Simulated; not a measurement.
# CoRhC4N4: from a guess to a relaxed structure

Aim: relax a trial structure of CoRhC4N4 and see where it ends.

Method: DFT PBE, scalar-relativistic, plane waves, PAW.

**1. The starting structure**

The structure is tetragonal, space group P4/mmm (No. 123). The conventional cell has a = 7.205 Å, b = 7.205 Å, c = 3.953 Å, α = 90.00°, β = 90.00°, γ = 90.00°. Around Co (site symmetry 4/mmm) lie 4 N at 2.01 Å. Rh (site symmetry 4/mmm) has 4 C at 1.92 Å in its first shell of neighbours. Around C (site symmetry m2m) lie 1 N at 1.17 Å and 1 Rh at 1.92 Å. N (site symmetry m2m) has 1 C at 1.17 Å and 1 Co at 2.01 Å in its first shell of neighbours.

Structure file:

```
Co Rh C N
1.0
     7.20471    0.00000    0.00000
     0.00000    7.20471    0.00000
     0.00000    0.00000    3.95312
Co Rh C N
1 1 4 4
Direct
  0.50000 0.50000 0.00000
  0.00000 0.00000 0.00000
  0.18814 0.81186 0.00000
  0.81186 0.18814 0.00000
  0.18814 0.18814 0.00000
  0.81186 0.81186 0.00000
  0.30297 0.69703 0.00000
  0.69703 0.30297 0.00000
  0.30297 0.30297 0.00000
  0.69703 0.69703 0.00000
```

The cell is invented: stacked square cyanide-bridged sheets (P4/mmm, No. 123). The dimensions are guesses.

**2. Probe: one point on a coarse mesh**

Contents of input.yaml:

```yaml
crystal:
  lattice:
    - [7.20471099, 0.0, 0.0]
    - [0.0, 7.20471099, 0.0]
    - [0.0, 0.0, 3.95312447]
  atoms:
    - { symbol: Co, position: [0.5, 0.5, 0.0], spin: 3.0 }
    - { symbol: Rh, position: [0.0, 0.0, 0.0], spin: 1.0 }
    - { symbol: C, position: [0.18814408, 0.81185592, 0.0] }
    - { symbol: C, position: [0.81185592, 0.18814408, 0.0] }
    - { symbol: C, position: [0.18814408, 0.18814408, 0.0] }
    - { symbol: C, position: [0.81185592, 0.81185592, 0.0] }
    - { symbol: "N", position: [0.3029738, 0.6970262, 0.0] }
    - { symbol: "N", position: [0.6970262, 0.3029738, 0.0] }
    - { symbol: "N", position: [0.3029738, 0.3029738, 0.0] }
    - { symbol: "N", position: [0.6970262, 0.6970262, 0.0] }
basis:
  ecutwfc: 420
kpoints:
  mp_grid: { grid: [4, 4, 4] }
hamiltonian:
  xc: pbe
scf:
  occupations: { method: gaussian, width: 0.1 }
  lower_state_search: "off"
output:
  forces: true
  stress: true
  eigenvalues: true
  populations: true
magnetization:
  spin_polarized: true
```

On the command line:

```
$ dft run input.yaml --threads 1 --pin off --max-ram 2560MiB --backend cpu --events-out ev --progress --plain --runs-dir out
```

What it wrote, cut to the lines that bear on the results:

```text
[...]
SCF converged after 26 iterations
Magnetization: 1.5248 μB (35.7624 up, 34.2376 down)
Absolute magnetization: 1.7142 μB (∫|ρ↑−ρ↓|, with the PAW one-centre terms)
Spin contamination: 0.0161 ħ² per cell (⟨S²⟩ above its minimum at these occupations)
[...]
Free energy (F): -14063.840970 eV
[...]
E sigma→0 (E₀):  -14063.829455 eV
Entropy (-TS):   -0.023031 eV (-2.303 meV/atom)
Fermi energy:    0.609810 eV
[...]
--- Forces (eV/Å), atoms counted from 1 ---
  atom   1  Co     0.00000000    -0.00000000     0.00000000
  atom   2  Rh    -0.00000000     0.00000000     0.00000000
  atom   3  C      0.91804043    -0.91804043     0.00000000
[...]
  atom   8  N     -1.45245716     1.45245716     0.00000000
[...]
--- Stress (GPa, compression-positive) ---
       -1.802009       0.000000       0.000000
        0.000000      -1.802009       0.000000
        0.000000       0.000000      -1.248769
  P = ⅓ Tr σ = -1.6176 GPa (-16.176 kbar)
--- Band table (eV; the first three rows and the last of 36) ---
[...]
--- Löwdin populations: 10 sites ---
  site symbol       q [e]    m [muB]
     0     Co     15.9962     1.3030
     1     Rh     16.4376     0.1756
     2      C      4.0079     0.0085
     3      C      4.0079     0.0085
     4      C      4.0079     0.0085
     5      C      4.0079     0.0085
     6      N      5.2565     0.0032
     7      N      5.2565     0.0032
     8      N      5.2565     0.0032
     9      N      5.2565     0.0032
  spilling = 0.007266 (of n_electrons = 70.000000)
```

Wall time 29 s (1 thread of Intel Xeon 6975P-C (Granite Rapids), shared host); peak memory 0.64 GiB.

Per atom:

| atom | moment in the atom's sphere (μB) | Löwdin electrons |
| --- | --- | --- |
| Co1 | 1.20 | 16.00 |
| Rh2 | 0.13 | 16.44 |
| C3 | 0.00 | 4.01 |
| C4 | 0.00 | 4.01 |
| C5 | 0.00 | 4.01 |
| C6 | 0.00 | 4.01 |
| N7 | 0.00 | 5.26 |
| N8 | 0.00 | 5.26 |
| N9 | 0.00 | 5.26 |
| N10 | 0.00 | 5.26 |

The Löwdin counts miss 0.51 of the 70 electrons, which the atomic orbitals do not span, so they are no charges.

Read-out: pressure -1.6 GPa, largest force 2.05 eV/Å, gap on this mesh none (metal). A cheap, loose relaxation comes first.

[end of part 1 of 3]
